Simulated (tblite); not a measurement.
**MoHS2ClO (SMILES [OH][Mo](=[S])(=[S])[Cl]) at GFN1-xTB**

What is the vertical ionisation energy of MoHS2ClO at GFN1-xTB? 

The results are computed with tblite 0.8.0.

## (1) The molecule

The species is MoHS2ClO (6 atoms), meant as a singlet with charge 0. As SMILES, `[OH][Mo](=[S])(=[S])[Cl]`. Geometry: relaxed at PBE0-D4/def2-TZVP. This is one conformer, not always the lowest.

Bond lengths: O1–Mo2 1.852 Å, Mo2–S3 2.092 Å, Mo2–S4 2.091 Å, Mo2–Cl5 2.241 Å, O1–H6 0.963 Å. Angles: O1–Mo2–S3 108.7°, O1–Mo2–S4 110.1°, O1–Mo2–Cl5 111.3°, S3–Mo2–S4 108.7°, S3–Mo2–Cl5 109.2°, S4–Mo2–Cl5 108.7°, Mo2–O1–H6 121.3°.

## (2) Energy and forces at GFN1-xTB

File start.xyz:

```xyz
6

O     -0.785000     0.577600     1.154600
Mo     0.307300    -0.128300    -0.163900
S      1.792600    -1.288500     0.743600
S     -0.808200    -1.347800    -1.445200
Cl     1.274800     1.491900    -1.373300
H     -1.739400     0.631200     1.038000
```

File script.py:

```python
# GFN1-xTB energy and gradient
import json
import numpy as np
from tblite.interface import Calculator
from tblite.interface import symbols_to_numbers

symbols = list(map(str, np.loadtxt("start.xyz", skiprows=2, usecols=0, dtype=str, ndmin=1)))
numbers = np.array(symbols_to_numbers(symbols))
positions = np.loadtxt("start.xyz", skiprows=2, usecols=(1, 2, 3), ndmin=2) / 0.52917721

tb = Calculator("GFN1-xTB", numbers, positions, charge=0, uhf=0)
tb.set("accuracy", 0.1)
tb.add("spin-polarization", 1.0)
res = tb.singlepoint()

print(f"E(total): {res.get('energy'):.8f} Eh")
eps = np.atleast_2d(res.get("orbital-energies")) * 27.211386
occ = np.atleast_2d(res.get("orbital-occupations"))
filled = occ.sum(axis=0) if eps.shape[0] == 1 else occ[0]
homo = np.nonzero(filled > 0.5)[0].max()
print("  MO   occupation   energy/eV")
for i in range(max(0, homo - 4), min(eps.shape[1], homo + 5)):
    print(f"{i + 1:4d} {filled[i]:10.4f} {eps[0, i]:12.4f}")
mu = res.get("dipole") * 2.541746
print(f"|mu|: {np.linalg.norm(mu):.4f} D, components " + " ".join(f"{c:.4f}" for c in mu))
q = res.get("charges")
g = res.get("gradient")
print("atom     charge      dE/dx        dE/dy        dE/dz   (Eh/bohr)")
for i, s in enumerate(symbols):
    print(f"{s:<2}{i + 1:<3} {q[i]:9.4f} {g[i, 0]:12.7f} {g[i, 1]:12.7f} {g[i, 2]:12.7f}")
print(f"gradient norm {np.linalg.norm(g):.6f} Eh/bohr")
out = {k: np.asarray(res.get(k)).tolist() for k in ("energy", "gradient", "charges", "dipole", "orbital-energies", "orbital-occupations")}
out.update(symbols=symbols, positions=(positions * 0.529177210903).tolist())
json.dump(out, open("results.json", "w"))
```

Run with:

```sh
$ python script.py
```

Standard output:

```text
------------------------------------------------------------
  cycle        total energy    energy error   density error
------------------------------------------------------------
      1     -18.52847746797  -1.8632310E+01   7.5939841E-01
      2     -18.74630556772  -2.1782810E-01   4.3060423E-01
      3     -19.05374557954  -3.0744001E-01   2.1708547E-01
      4     -19.08244534008  -2.8699761E-02   9.4922739E-02
      5     -19.09148573942  -9.0403993E-03   2.8351170E-02
      6     -19.09441385753  -2.9281181E-03   1.0573353E-02
      7     -19.09447872831  -6.4870780E-05   6.5582658E-03
      8     -19.09455876063  -8.0032319E-05   3.2128134E-03
      9     -19.09457133860  -1.2577972E-05   1.1149698E-03
     10     -19.09457280427  -1.4656759E-06   3.2833892E-04
     11     -19.09457293822  -1.3394855E-07   7.8313929E-06
     12     -19.09457293831  -8.3385743E-11   6.7806017E-07
------------------------------------------------------------

 total:                                   0.020 sec
E(total): -19.09457294 Eh
  MO   occupation   energy/eV
  12     1.0000     -12.8337
  13     1.0000     -12.5033
  14     1.0000     -12.3277
  15     1.0000     -12.2084
  16     1.0000     -11.6842
  17     0.0000      -8.6902
  18     0.0000      -8.5534
  19     0.0000      -7.3737
  20     0.0000      -7.1454
|mu|: 4.1085 D, components -3.0835 2.6512 0.5858
atom     charge      dE/dx        dE/dy        dE/dz   (Eh/bohr)
O 1     -0.6628   -0.0062474    0.0113756    0.0250465
Mo2      1.1111    0.0094227   -0.0466045   -0.0185131
S 3     -0.2724   -0.0232178    0.0169163   -0.0141194
S 4     -0.2919    0.0185100    0.0170373    0.0184487
Cl5     -0.2581    0.0026747    0.0040924   -0.0036344
H 6      0.3741   -0.0011422   -0.0028171   -0.0072282
gradient norm 0.074133 Eh/bohr
```

Wall time 0.29 s (1 thread of Intel Xeon at 2.70GHz, shared host).

## (3) The doublet cation

File input.xyz:

```xyz
6

O     -0.785000     0.577600     1.154600
Mo     0.307300    -0.128300    -0.163900
S      1.792600    -1.288500     0.743600
S     -0.808200    -1.347800    -1.445200
Cl     1.274800     1.491900    -1.373300
H     -1.739400     0.631200     1.038000
```

File job.py:

```python
# GFN1-xTB energy and gradient
import json
import numpy as np
from tblite.interface import Calculator
from tblite.interface import symbols_to_numbers

symbols = list(map(str, np.loadtxt("input.xyz", skiprows=2, usecols=0, dtype=str, ndmin=1)))
numbers = np.array(symbols_to_numbers(symbols))
positions = np.loadtxt("input.xyz", skiprows=2, usecols=(1, 2, 3), ndmin=2) / 0.52917721

tb = Calculator("GFN1-xTB", numbers, positions, charge=1, uhf=1)
tb.set("verbosity", 0)
tb.set("accuracy", 0.1)
tb.add("spin-polarization", 1.0)
res = tb.singlepoint()

print(f"total energy: {res.get('energy'):.8f} Eh")
eps = np.atleast_2d(res.get("orbital-energies")) * 27.211386
occ = np.atleast_2d(res.get("orbital-occupations"))
filled = occ.sum(axis=0) if eps.shape[0] == 1 else occ[0]
homo = np.nonzero(filled > 0.5)[0].max()
print("  MO   occupation   energy/eV")
for i in range(max(0, homo - 4), min(eps.shape[1], homo + 5)):
    print(f"{i + 1:4d} {filled[i]:10.4f} {eps[0, i]:12.4f}")
mu = res.get("dipole") * 2.541746
print(f"|mu|: {np.linalg.norm(mu):.4f} D, components " + " ".join(f"{c:.4f}" for c in mu))
q = res.get("charges")
g = res.get("gradient")
print("atom     charge      dE/dx        dE/dy        dE/dz   (Eh/bohr)")
for i, s in enumerate(symbols):
    print(f"{s:<2}{i + 1:<3} {q[i]:9.4f} {g[i, 0]:12.7f} {g[i, 1]:12.7f} {g[i, 2]:12.7f}")
print(f"gradient norm {np.linalg.norm(g):.6f} Eh/bohr")
out = {k: np.asarray(res.get(k)).tolist() for k in ("energy", "gradient", "charges", "dipole", "orbital-energies", "orbital-occupations")}
out.update(symbols=symbols, positions=(positions * 0.529177210903).tolist())
json.dump(out, open("results.json", "w"))
```

Run with:

```sh
$ python job.py
```

Standard output:

```text
total energy: -18.55702687 Eh
  MO   occupation   energy/eV
  12     1.0000     -18.7706
  13     1.0000     -18.4909
  14     1.0000     -18.4529
  15     1.0000     -18.3068
  16     1.0000     -17.9705
  17     0.0000     -14.3722
  18     0.0000     -14.2939
  19     0.0000     -13.0905
  20     0.0000     -12.9745
|mu|: 1.9862 D, components -0.4302 1.0919 -1.6024
atom     charge      dE/dx        dE/dy        dE/dz   (Eh/bohr)
O 1     -0.6257   -0.0187545    0.0186672    0.0422297
Mo2      1.3299    0.0160751   -0.0794255   -0.0228549
S 3     -0.0596   -0.0346539    0.0270700   -0.0205960
S 4     -0.0850    0.0232567    0.0252136    0.0260304
Cl5      0.0145    0.0091427    0.0142059   -0.0119845
H 6      0.4258    0.0049340   -0.0057312   -0.0128248
gradient norm 0.120148 Eh/bohr
```

Wall time 0.27 s (1 thread of Intel Xeon at 2.70GHz, shared host).

## (4) Results

Level: GFN1-xTB.

```
                                          quantity         value
                    singlet MoHS2ClO: total energy  -19.09457 Eh
                   singlet MoHS2ClO: dipole moment        4.11 D
                     singlet MoHS2ClO: HOMO energy     -11.68 eV
                     singlet MoHS2ClO: LUMO energy      -8.69 eV
                   singlet MoHS2ClO: HOMO–LUMO gap       2.99 eV
        singlet MoHS2ClO: largest force on an atom    2.624 eV/Å
                      doublet cation: total energy  -18.55703 Eh
              doublet cation: HOMO energy (α spin)     -17.97 eV
              doublet cation: LUMO energy (α spin)     -14.37 eV
          doublet cation: largest force on an atom    4.330 eV/Å
vertical ionisation energy (to the doublet cation)     14.627 eV
```

**Reading.** Removing an electron at fixed nuclei costs 14.63 eV (1411 kJ/mol). The largest force (singlet MoHS2ClO) is 2.62 eV/Å: the shape isn't a stationary point for this species at this level. xTB total energies overstate such differences by several eV unless an empirical shift is taken off; none is applied here. Mulliken charges (singlet MoHS2ClO) run from -0.66 on O1 to +1.11 on Mo2. Mulliken charges (doublet cation) run from -0.63 on O1 to +1.33 on Mo2.
